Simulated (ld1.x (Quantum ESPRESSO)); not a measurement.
# A PAW potential for Ge, from input to tests

Task: generate the file, and judge it by its errors in other configurations, its logarithmic derivatives, its ghosts and its cutoff.

Program: ld1.x (Quantum ESPRESSO) 7.5. Reference atom: PBEsol, scalar-relativistic, spherical and spin-unpolarised. All values are calculated.

## (1) Starting point

The settings as typed:

- element: germanium (Ge, Z = 32)
- type: PAW
- frozen core: [Ar] 3d10
- valence charge: 4
- reference configuration: 4s2 4p2
- partial waves: 4s (bound): rcut 1.55, rcutus 1.80 bohr; 4s channel at -0.4 Ry: rcut 1.55, rcutus 1.80 bohr; 4p (bound): rcut 1.55, rcutus 2.00 bohr; 4p channel at 0.1 Ry: rcut 1.55, rcutus 2.00 bohr; 4d channel at 0.1 Ry: rcut 1.50, rcutus 1.75 bohr; 4d channel at 1.25 Ry: rcut 1.50, rcutus 1.75 bohr
- local potential: all-electron potential smoothed inside 1.55 bohr (lloc = -1)
- core correction: Bessel-smoothed model core, default radius (core density twice the valence density)
- augmentation charge: PSQ, radius 1.25 bohr

The outer shells as boxes (Hund's rule for the drawing; the calculation is spin-unpolarised):

```
[Ar] core
3d [↑↓][↑↓][↑↓][↑↓][↑↓]
4s [↑↓]
4p [↑ ][↑ ][  ]
```

The nodes and maxima of the atom's own shells, from an earlier all-electron run, set the scale for the radii.

All-electron outer shells of the reference configuration (PBEsol, scalar-relativistic, ld1.x):

| shell | level (eV) | outermost node (bohr) | outermost maximum (bohr) |
| --- | --- | --- | --- |
| 3p | -115.43 | 0.23 | 0.54 |
| 3d | -29.31 | – | 0.50 |
| 4s | -11.74 | 0.77 | 1.75 |
| 4p | -3.90 | 0.82 | 2.22 |

## (2) Generation

Input file Ge.in:

```
 &input
   title='Ge', zed=32., rel=1, dft='PBESOL', iswitch=3,
   config='[Ar] 3d10 4s2 4p2 4d-2',
   nld=3, rlderiv=2.20, eminld=-3.0, emaxld=5.0, deld=0.02
 /
 &inputp
   pseudotype=3, lpaw=.true., tm=.true., lloc=-1, rcloc=1.55,
   nlcc=.true., new_core_ps=.true.,
   which_augfun='PSQ', rmatch_augfun=1.25,
   file_pseudopw='Ge.UPF', file_wfcaegen='ae.wfc', file_wfcncgen='nc.wfc', file_beta='beta', file_chi='chi', file_wfcusgen='us.wfc'
 /
6
4S  1  0   2.00   0.00  1.55  1.80  0.0
4S  1  0   0.00  -0.40  1.55  1.80  0.0
4P  2  1   2.00   0.00  1.55  2.00  0.0
4P  2  1   0.00   0.10  1.55  2.00  0.0
4D  3  2  -2.00   0.10  1.50  1.75  0.0
4D  3  2  -2.00   1.25  1.50  1.75  0.0
 &test
   configts(1)='4s2 4p2'
 /
```

Command:

```console
$ ld1.x < Ge.in > Ge.out
```

What the program wrote to Ge.out (without the banner and most projector matrices):

```text
     Program LD1 v.7.5
     --------------------------- All-electron run ----------------------------

     Ge
     scalar relativistic calculation

     atomic number is 32.00
     dft =PBESOL   lsd =0 sic =0 latt =0  beta=0.20 tr2=1.0E-14
     Exchange-correlation= PBESOL
                           (   1   4  10   8   0   0   0)
     mesh =1207 r(mesh) = 100.41023 a.u. xmin = -7.00 dx = 0.01250
     1 Ry =  13.60569312 eV, c = 137.03599908

     n l     nl                  e(Ry)          e(Ha)          e(eV)
     1 0     1S 1( 2.00)      -804.9585      -402.4792    -10952.0180
     2 0     2S 1( 2.00)      -100.7399       -50.3699     -1370.6359
     2 1     2P 1( 6.00)       -88.0571       -44.0285     -1198.0777
     3 0     3S 1( 2.00)       -12.3563        -6.1782      -168.1161
     3 1     3P 1( 6.00)        -8.4836        -4.2418      -115.4256
     3 2     3D 1(10.00)        -2.1544        -1.0772       -29.3123
     4 0     4S 1( 2.00)        -0.8631        -0.4316       -11.7433
     4 1     4P 1( 2.00)        -0.2864        -0.1432        -3.8968

     final scf error:  9.8E-15 reached in  36 iterations

     Etot =   -4194.589934 Ry,   -2097.294967 Ha,  -57070.303424 eV

     Ekin =    4270.140783 Ry,    2135.070392 Ha,   58098.225088 eV
     Encl =  -10112.824798 Ry,   -5056.412399 Ha, -137591.990814 eV
     Eh   =    1803.960466 Ry,     901.980233 Ha,   24544.132508 eV
     Exc  =    -155.866385 Ry,     -77.933193 Ha,   -2120.670205 eV

     normalization and overlap integrals

     s(1S/1S) =  1.000000  <r> =   0.0470  <r2> =    0.0030  r(max) =   0.0309
     s(2S/2S) =  1.000000  <r> =   0.2102  <r2> =    0.0521  r(max) =   0.1754
     s(2P/2P) =  1.000000  <r> =   0.1838  <r2> =    0.0414  r(max) =   0.1418
     s(3S/3S) =  1.000000  <r> =   0.6247  <r2> =    0.4503  r(max) =   0.5402
     s(3P/3P) =  1.000000  <r> =   0.6474  <r2> =    0.4936  r(max) =   0.5402
     s(3D/3D) =  1.000000  <r> =   0.7368  <r2> =    0.6976  r(max) =   0.5012
     s(4S/4S) =  1.000000  <r> =   2.1153  <r2> =    5.1783  r(max) =   1.7494
     s(4P/4P) =  1.000000  <r> =   2.8834  <r2> =    9.9356  r(max) =   2.2184

     ------------------------ End of All-electron run ------------------------

     --------------------- Generating PAW atomic setup --------------------

      Generating local potential from pseudized AE potential:
      Matching radius rcloc =   1.5500

      Local pseudo, rcloc= 1.544 Estimated cut-off energy=    10.26 Ry

      Computing core charge for nlcc:

       r > 1.38 : true rho core
      Core charge pseudized with two Bessel functions
      Integrated core pseudo-charge :   8.87
      Wfc-us  4S rcutus= 1.794  Estimated cut-off energy=    13.94 Ry
      Wfc-us  4S rcutus= 1.794  Estimated cut-off energy=    14.68 Ry
      Wfc-us  4P rcutus= 1.982  Estimated cut-off energy=    18.71 Ry
      Wfc-us  4P rcutus= 1.982  Estimated cut-off energy=    19.29 Ry
      Wfc-us  4D rcutus= 1.749  Estimated cut-off energy=    32.56 Ry
      Wfc-us  4D rcutus= 1.749  Estimated cut-off energy=    33.90 Ry

     Required augmentation: PSQ   radius:    1.250000

     Q pseudized with Bessel functions
     Expected ecutrho=     238.4702 due to l1=  2   l2=  2

     Estimated PAW energy = -160.649238 Ryd

     The PAW screened D coefficients
     1.52665     1.28329     0.00000     0.00000     0.00000     0.00000
     1.28329     1.07912     0.00000     0.00000     0.00000     0.00000
     0.00000     0.00000     0.37166     0.39064     0.00000     0.00000
     0.00000     0.00000     0.39064     0.41081     0.00000     0.00000
     0.00000     0.00000     0.00000     0.00000     0.19613     0.28799
     0.00000     0.00000     0.00000     0.00000     0.28799     0.34618

     The PAW descreened D coefficients (US)
     0.95276     0.78583     0.00000     0.00000     0.00000     0.00000
     0.78583     0.64833     0.00000     0.00000     0.00000     0.00000
     0.00000     0.00000     0.35376     0.36389     0.00000     0.00000
     0.00000     0.00000     0.36389     0.37443     0.00000     0.00000
     0.00000     0.00000     0.00000     0.00000     1.87720     1.65095
     0.00000     0.00000     0.00000     0.00000     1.65095     1.44312

     ------------------- End of pseudopotential generation -------------------

     [... the all-electron block is printed once more ...]


     Computing logarithmic derivative in   2.20457
     Computing logarithmic derivative in   2.20457
     Computing the partial wave expansion
     R is outside the sphere for l=    0 j= 0.00
     R is outside the sphere for l=    0 j= 0.00
     R is outside the sphere for l=    1 j= 0.00
     R is outside the sphere for l=    1 j= 0.00
     R is outside the sphere for l=    2 j= 0.00
     R is outside the sphere for l=    2 j= 0.00

     ---------------------- Testing the pseudopotential ----------------------

     Ge
     scalar relativistic calculation

     atomic number is 32.00   valence charge is  4.00
     dft = SLA  PW   PSX  PSC   lsd =0 sic =0 latt =0  beta=0.20 tr2=1.0E-14
     mesh =1207 r(mesh) = 100.41023 xmin = -7.00 dx = 0.01250

     n l     nl             e AE (Ry)        e PS (Ry)    De AE-PS (Ry)
     1 0     4S   1( 2.00)       -0.86312       -0.86312        0.00000
     2 1     4P   1( 2.00)       -0.28641       -0.28641        0.00000

     eps = 1.5E-15  iter =  3

     Etot =   -4194.589934 Ry,   -2097.294967 Ha,  -57070.303424 eV
     Etotps =  -160.649247 Ry,     -80.324623 Ha,   -2185.744350 eV

     Ekin =      15.170392 Ry,       7.585196 Ha,     206.403692 eV
     Encl =     -25.799634 Ry,     -12.899817 Ha,    -351.021897 eV
     Ehrt =       5.846379 Ry,       2.923190 Ha,      79.544040 eV
     Ecxc =    -155.866384 Ry,     -77.933192 Ha,   -2120.670184 eV
     (Ecc =     -14.728408 Ry,      -7.364204 Ha,    -200.390202 eV)

     ---------------------- End of pseudopotential test ----------------------
```

It took 1.5 s on 1 thread of Neoverse-V2, shared host. (Generation and the later configuration tests together.)

All-electron and pseudo partial waves u(r) = r·R(r), from the program's wave files:

```
r (bohr)    4s AE   4s PS    4p AE   4p PS
   0.100   0.1566  0.0575   0.1479  0.0044
   0.200   0.1342  0.1151   0.0454  0.0174
   0.300  -0.1385  0.1728  -0.1287  0.0384
   0.400  -0.3170  0.2304  -0.2304  0.0667
   0.500  -0.3410  0.2879  -0.2448  0.1012
   0.600  -0.2543  0.3449  -0.1976  0.1406
   0.700  -0.1105  0.4011  -0.1164  0.1837
   0.800   0.0515  0.4559  -0.0208  0.2289
   0.900   0.2086  0.5087   0.0770  0.2750
   1.000   0.3490  0.5585   0.1701  0.3207
   1.100   0.4674  0.6047   0.2549  0.3650
   1.200   0.5628  0.6464   0.3300  0.4071
   1.300   0.6363  0.6826   0.3949  0.4462
   1.400   0.6901  0.7125   0.4499  0.4820
   1.500   0.7265  0.7354   0.4956  0.5141
   1.600   0.7483  0.7507   0.5329  0.5422
   1.700   0.7577  0.7579   0.5625  0.5663
   1.800   0.7569  0.7569   0.5852  0.5863
   1.900   0.7478  0.7478   0.6018  0.6019
   2.000   0.7322  0.7322   0.6129  0.6129
   2.100   0.7115  0.7115   0.6193  0.6193
   2.200   0.6870  0.6870   0.6217  0.6217
   2.300   0.6596  0.6596   0.6204  0.6204
   2.400   0.6303  0.6303   0.6162  0.6162
   2.500   0.5998  0.5998   0.6093  0.6093
   2.600   0.5687  0.5687   0.6003  0.6003
```

(Continued in part 2 of 2.)
